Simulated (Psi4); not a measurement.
# H2 (hydrogen): SVWN5/aug-cc-pVTZ

Aim: the vertical singlet–triplet gap of H2 (hydrogen) at SVWN5/aug-cc-pVTZ, from 2 runs. 

The results are computed with Psi4 1.11.

9 further runs of the same task are left out: 7 that didn't finish, 2 set aside as unsound or not needed.

## (1) Starting point

H2: 2 atoms, total charge 0, spin state singlet. As SMILES, `[H][H]`. The shape is that of a PBE0-D4/def2-TZVP optimisation.

Bond lengths: H1–H2 0.746 Å.

## (2) Energy and gradient at SVWN5/aug-cc-pVTZ

job.in

```
memory 1.6 GB

molecule m {
  0 1
  H      0.319300    -0.099200     0.165500
  H     -0.319300     0.099200    -0.165500
  symmetry c1
  no_reorient
  no_com
}

set basis aug-cc-pVTZ
set reference rks
set puream true
set e_convergence 1e-09
set d_convergence 1e-08
set scf_type pk
set dft_radial_points 99
set dft_spherical_points 590

e_tot, wfn = gradient('scf', dft_functional={"name": "SVWN5", "x_functionals": {"LDA_X": {}}, "c_functionals": {"LDA_C_VWN": {}}}, return_wfn=True)
```

Run with:

```sh
psi4 -n 1 job.in job.out
```

job.out:

```text
[...]
  Running in c1 symmetry.
[...]
  Nuclear repulsion =    0.709214241018519
[...]
  Multiplicity = 1
[...]
  Nalpha       = 1
  Nbeta        = 1
[...]
    Number of basis functions: 46
[...]
   @RKS iter   1:    -1.12284084523966   -2.07402e-01   2.97652e-03 DIIS/ADIIS
[...]
   @RKS iter   5:    -1.13703469260563   -8.35498e-10   5.44158e-09 DIIS
[...]
    Orbital Energies [Eh]
    ---------------------
    Doubly Occupied:
       1A     -0.376235
    Virtual:
       2A      0.010943     3A      0.022003     4A      0.098267
       5A      0.102118     6A      0.102118     7A      0.215310
       8A      0.231908     9A      0.231908    10A      0.307095
      11A      0.326532    12A      0.590946    13A      0.624039
      14A      0.624039    15A      0.716019    16A      0.716019
      17A      0.743394    18A      0.743394    19A      0.745668
      20A      0.900791    21A      0.903705    22A      0.903705
      23A      0.915933    24A      0.915933    25A      1.295520
[...]
  @RKS Final Energy:    -1.13703469260563
   => Energetics <=
    Nuclear Repulsion Energy =              0.7092142410185192
    One-Electron Energy =                  -2.4881210236294207
    Two-Electron Energy =                   1.2933633127136457
    DFT Exchange-Correlation Energy =      -0.6514912227083776
    Empirical Dispersion Energy =           0.0000000000000000
    VV10 Nonlocal Energy =                  0.0000000000000000
    Total Energy =                         -1.1370346926056334
[...]
 Multipole Moments:
 ------------------------------------------------------------------------------------
     Multipole            Electronic (a.u.)      Nuclear  (a.u.)        Total (a.u.)
 ------------------------------------------------------------------------------------
 L = 1.  Multiply by 2.5417464519 to convert [e a0] to [Debye]
 Dipole X            :         -0.0000000            0.0000000           -0.0000000
 Dipole Y            :          0.0000000            0.0000000            0.0000000
 Dipole Z            :         -0.0000000            0.0000000           -0.0000000
 Magnitude           :                                                    0.0000000
[...]
  -Total Gradient:
     Atom            X                  Y                   Z
    ------   -----------------  -----------------  -----------------
       1       -0.011401392478     0.003542180187    -0.005909584889
       2        0.011401392478    -0.003542180187     0.005909584889
[...]
```

Run time: 1.4 s. Hardware: 1 thread of AMD EPYC 9R45 (Zen 5), shared host; peak memory 0.24 GiB.

## (3) The triplet: a single-point energy at USVWN5/aug-cc-pVTZ

h2.dat

```
memory 1.6 GB

molecule {
  0 3
  H      0.319300    -0.099200     0.165500
  H     -0.319300     0.099200    -0.165500
  symmetry c1
  no_reorient
  no_com
}

set basis aug-cc-pVTZ
set reference uks
set puream true
set e_convergence 1e-09
set d_convergence 1e-08
set scf_type pk
set dft_radial_points 99
set dft_spherical_points 590
set maxiter 100

energy("scf", dft_functional={"name": "SVWN5", "x_functionals": {"LDA_X": {}}, "c_functionals": {"LDA_C_VWN": {}}})
```

Run with:

```sh
psi4 -i h2.dat -o h2.out -n 1
```

h2.out:

```text
[...]
  Running in c1 symmetry.
[...]
  Nuclear repulsion =    0.709214241018519
[...]
  Multiplicity = 3
[...]
  Nalpha       = 2
  Nbeta        = 0
[...]
    Number of basis functions: 46
[...]
   @UKS iter   1:    -0.75678549869457    1.58654e-01   1.10667e-03 DIIS/ADIIS
[...]
   @UKS iter   6:    -0.76057818315621   -2.67232e-11   8.83946e-10 DIIS
[...]
   @S^2 Observed:                2.000000000E+00
[...]
    Orbital Energies [Eh]
    ---------------------
    Alpha Occupied:
       1A     -0.620486     2A     -0.092024
    Alpha Virtual:
       3A     -0.028993     4A      0.026948     5A      0.026948
       6A      0.029872     7A      0.142667     8A      0.166844
       9A      0.166844    10A      0.229747    11A      0.233319
      12A      0.487208    13A      0.540026    14A      0.540026
      15A      0.569992    16A      0.569992    17A      0.647126
      18A      0.648829    19A      0.648829    20A      0.797791
      21A      0.818219    22A      0.818219    23A      0.829950
      24A      0.829950    25A      1.138230    26A      1.564296
[...]
  @UKS Final Energy:    -0.76057818315621
   => Energetics <=
    Nuclear Repulsion Energy =              0.7092142410185192
    One-Electron Energy =                  -1.8316134208651591
    Two-Electron Energy =                   0.9428055213208737
    DFT Exchange-Correlation Energy =      -0.5809845246304454
    Empirical Dispersion Energy =           0.0000000000000000
    VV10 Nonlocal Energy =                  0.0000000000000000
    Total Energy =                         -0.7605781831562116
[...]
 Multipole Moments:
 ------------------------------------------------------------------------------------
     Multipole            Electronic (a.u.)      Nuclear  (a.u.)        Total (a.u.)
 ------------------------------------------------------------------------------------
 L = 1.  Multiply by 2.5417464519 to convert [e a0] to [Debye]
 Dipole X            :          0.0000000            0.0000000            0.0000000
 Dipole Y            :         -0.0000000            0.0000000           -0.0000000
 Dipole Z            :          0.0000000            0.0000000            0.0000000
 Magnitude           :                                                    0.0000000
[...]
```

Wall time 1.6 s (1 thread of AMD EPYC 9R45 (Zen 5), shared host); peak memory 0.24 GiB.

## (4) Summary of results

At SVWN5/aug-cc-pVTZ:

| quantity | value |
| --- | --- |
| singlet: total energy | -1.13703 Eh |
| singlet: dipole moment | 0.00 D |
| singlet: HOMO energy | -10.24 eV |
| singlet: LUMO energy | 0.30 eV |
| singlet: HOMO–LUMO gap | 10.54 eV |
| singlet: largest force on an atom | 0.685 eV/Å |
| triplet: total energy | -0.76058 Eh |
| triplet: dipole moment | 0.00 D |
| triplet: HOMO energy (highest over α and β) | -2.50 eV |
| triplet: ⟨S²⟩ | 2.000 |
| vertical energy of the triplet above the singlet | 10.244 eV |

In words: At this shape the triplet lies 10.24 eV (988 kJ/mol) above the singlet. The largest force (singlet) is 0.69 eV/Å: the shape isn't a stationary point for this species at this level.
